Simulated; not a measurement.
**InH2F (SMILES [H][In]([H])[F]): levels of theory compared**

Wanted: a comparison of 6 runs (BLYP/STO-3G, MP2/STO-3G, BCCD(T)/STO-3G, CCSDT(Q)/STO-3G, CCSD(T)/STO-3G, FCI/STO-3G) of InH2F. 

The calculation is run with an electronic-structure code.

## (1) Starting point

InH2F has 4 atoms, charge 0, and is taken as a singlet. SMILES: `[H][In]([H])[F]`. The H3–In1 distance was set to 4.229 Å, away from the relaxed value. At this shape the atoms don't form one bonded unit as the SMILES string has it.

Bond lengths: In1–F4 1.946 Å, In1–H2 1.693 Å. Angles: H2–In1–F4 114.4°.

## (2) A single-point energy at BLYP/STO-3G (run 1)

molecule.yaml reads:

```yaml
basis:
  gaussian:
    orbitals: STO-3G
crystal:
  periodic: [false, false, false]
  atoms:
    - {symbol: In, position_ang: [1.510111, -1.970687, 0.027815]}
    - {symbol: H, position_ang: [3.192131, -2.161787, 0.041585]}
    - {symbol: H, position_ang: [-0.891440, 1.509340, -0.018860]}
    - {symbol: F, position_ang: [0.511991, -3.640927, 0.033465]}
accuracy: high
hamiltonian:
  xc: {name: BLYP}
```

On the command line:

```
dft run molecule.yaml --threads 1 --pin off --max-ram 2610MiB --events-out events.jsonl --progress --plain --runs-dir runs
```

Log:

```text
Warning: RAYON_NUM_THREADS=1 ignored (pool sized by the plan → 1); use --threads N
Functional definition: BLYP
  name "BLYP"
  parameter beta = 0.0042
  parameter a = 0.04918
  parameter b = 0.132
  parameter c = 0.2533
  parameter d = 0.349
  exchange = b88_x(beta = beta)
  correlation = lyp_c(a = a, b = b, c = c, d = d)
608 factors; integrals over basis functions are off by at most 4.9e-9 eV
mean field evaluation 1: about -157367.0543 eV, gradient 6.1e1 eV
mean field evaluation 2: about -157317.9844 eV, gradient 1.2e2 eV
mean field evaluation 4: about -157366.2823 eV, gradient 8.7e1 eV
mean field evaluation 8: about -157384.4231 eV, gradient 1.0e1 eV
mean field evaluation 16: about -157392.0709 eV, gradient 1.1e-1 eV
mean field -157392.07101650 eV, -5784.0519256788 hartree, gradient 3.3e-8 eV, S^2 0.000000; 0 other end points of the search recorded, 0 dependent functions left out
reference -157392.07105679 eV, -5784.0519271597 hartree; 30, 30 occupied and 4, 4 virtual orbitals, 608 factors
Total energy: -157392.07105679 eV, -5784.0519271597 hartree
```

Wall time 1.6 s (1 thread of Arm Neoverse V2, shared host); peak memory 0.099 GiB.

## (3) The energy at MP2/STO-3G (run 2)

job.yaml reads:

```yaml
crystal:
  periodic: [false, false, false]
  atoms:
    - {symbol: In, position_ang: [1.510111, -1.970687, 0.027815]}
    - {symbol: H, position_ang: [3.192131, -2.161787, 0.041585]}
    - {symbol: H, position_ang: [-0.891440, 1.509340, -0.018860]}
    - {symbol: F, position_ang: [0.511991, -3.640927, 0.033465]}
basis:
  gaussian:
    orbitals: STO-3G
correlation:
  method: mp2
  frozen_orbitals: {F: 1, H: 0, In: 18}
accuracy: high
```

On the command line:

```
dft run job.yaml --threads 1 --pin off --max-ram 2610MiB --events-out events.jsonl --progress --plain --runs-dir runs
```

Log, shortened:

```text
Warning: RAYON_NUM_THREADS=1 ignored (pool sized by the plan → 1); use --threads N
Functional definition: HF
  name "HF"
[...]
608 factors; integrals over basis functions are off by at most 4.9e-9 eV
[...]
mean field -157328.60026517 eV, -5781.7194185895 hartree, gradient 2.0e-8 eV, S^2 0.000000; 1 other end points of the search recorded, 0 dependent functions left out; unrestricted orbitals would lower it
unrestricted determinant -157333.77538797 eV, -5781.9096008448 hartree, S^2 1.0051
19 core orbitals not correlated: weight in the atoms' cores, before any rotation towards them, 1.000 or more for the frozen orbitals, at most 0.000 for the correlated occupied ones
reference -157328.60026517 eV, -5781.7194185895 hartree; 11, 11 occupied and 4, 4 virtual orbitals, 608 factors
second order -4.83163824 eV of doubles, -0.00000000 eV of singles
WARN: the method's energy lies above the unrestricted determinant's, so it is not that of the lowest state
Total energy: -157333.43190341 eV, -5781.8969780198 hartree
```

Run time: 0.64 s. Hardware: 1 thread of Arm Neoverse V2, shared host; peak memory 0.098 GiB.

Runs 3 to 4 aren't shown in full; the table further down has their settings and results.

## (4) A single-point energy at CCSD(T)/STO-3G (run 5)

run.yaml reads:

```yaml
crystal:
  periodic: [false, false, false]
  atoms:
    - {symbol: In, position_ang: [1.510111, -1.970687, 0.027815]}
    - {symbol: H, position_ang: [3.192131, -2.161787, 0.041585]}
    - {symbol: H, position_ang: [-0.891440, 1.509340, -0.018860]}
    - {symbol: F, position_ang: [0.511991, -3.640927, 0.033465]}
basis:
  gaussian: {orbitals: STO-3G}
correlation: {method: ccsd_t, frozen_orbitals: {F: 1, H: 0, In: 18}}
accuracy: high
scf: {omitted_lower_state_checks: [cluster_reference, increment]}
```

On the command line:

```
dft run run.yaml --threads 1 --pin off --max-ram 2610MiB --events-out events.jsonl --progress --plain --runs-dir runs
```

Log:

```text
Warning: RAYON_NUM_THREADS=1 ignored (pool sized by the plan → 1); use --threads N
[... 12 lines left out ...]
19 core orbitals not correlated: weight in the atoms' cores, before any rotation towards them, 1.000 or more for the frozen orbitals, at most 0.000 for the correlated occupied ones
[... 38 lines left out ...]
WARN: these amplitudes may be one of several solutions (largest doubles amplitude 0.93, level shift 12.17 eV)
Total energy: -157335.55338277 eV, -5781.9749409484 hartree
Checks for a lower state left out: cluster_reference, increment
```

Wall time 0.58 s (1 thread of Arm Neoverse V2, shared host).

## (5) The energy at FCI/STO-3G (run 6)

Changes to job.yaml since step 3:

```diff
@@ -10,4 +10,5 @@
     orbitals: STO-3G
+total_charge: 0
 correlation:
-  method: mp2
+  method: fci
   frozen_orbitals: {F: 1, H: 0, In: 18}
```

On the command line:

```
dft run job.yaml --threads 1 --pin off --max-ram 2610MiB --events-out events.jsonl --progress --plain --runs-dir runs
```

Log, shortened:

```text
Warning: RAYON_NUM_THREADS=1 ignored (pool sized by the plan → 1); use --threads N
[... 2 set-up lines as earlier in the session ...]
[...]
608 factors; integrals over basis functions are off by at most 4.9e-9 eV
[...]
mean field -157328.60026517 eV, -5781.7194185895 hartree, gradient 2.0e-8 eV, S^2 0.000000; 1 other end points of the search recorded, 0 dependent functions left out; unrestricted orbitals would lower it
unrestricted determinant -157333.77538797 eV, -5781.9096008448 hartree, S^2 1.0051
19 core orbitals not correlated: weight in the atoms' cores, before any rotation towards them, 1.000 or more for the frozen orbitals, at most 0.000 for the correlated occupied ones
reference -157328.60026517 eV, -5781.7194185895 hartree; 11, 11 occupied and 4, 4 virtual orbitals, 608 factors
state -157335.49581766 eV, -5781.9728254696 hartree
Total energy: -157335.49581766 eV, -5781.9728254696 hartree
```

Run time: 7.5 s. Hardware: 1 thread of Arm Neoverse V2, shared host; peak memory 0.21 GiB.

## (6) Overview of the runs

| run | level | frozen core orbitals | energy (Eh) | wall time |
| --- | --- | --- | --- | --- |
| 1 | BLYP/STO-3G | – | -5784.051927 | 1.6 s |
| 2 | MP2/STO-3G | 19 | -5781.896978 | 0.64 s |
| 3 | BCCD(T)/STO-3G | 19 | -5781.974642 | 0.64 s |
| 4 | CCSDT(Q)/STO-3G | 19 | -5781.974486 | 0.92 s |
| 5 | CCSD(T)/STO-3G | 19 | -5781.974941 | 0.58 s |
| 6 | FCI/STO-3G | 19 | -5781.972825 | 7.5 s |

## (7) Results

```
                                           quantity           value
                                run 6: total energy  -5781.97283 Eh
run 6: correlation energy (19 core orbitals frozen)      -253.4 mEh
```

**Reading.** Against full CI in this basis: MP2 +75.8 mEh; BCCD(T) -1.8 mEh; CCSDT(Q) -1.7 mEh; CCSD(T) -2.1 mEh. In runs 4, 5 the T1 diagnostic is large, so a single reference may not serve. In runs 1, 2, 3, 4, 5, 6 the basis is minimal, so dipoles, gaps and forces are rough. In runs 1, 2, 3, 4, 5, 6 relativity is left out where basis or elements ask for it. All runs together took 12 s, the longest 7.5 s.
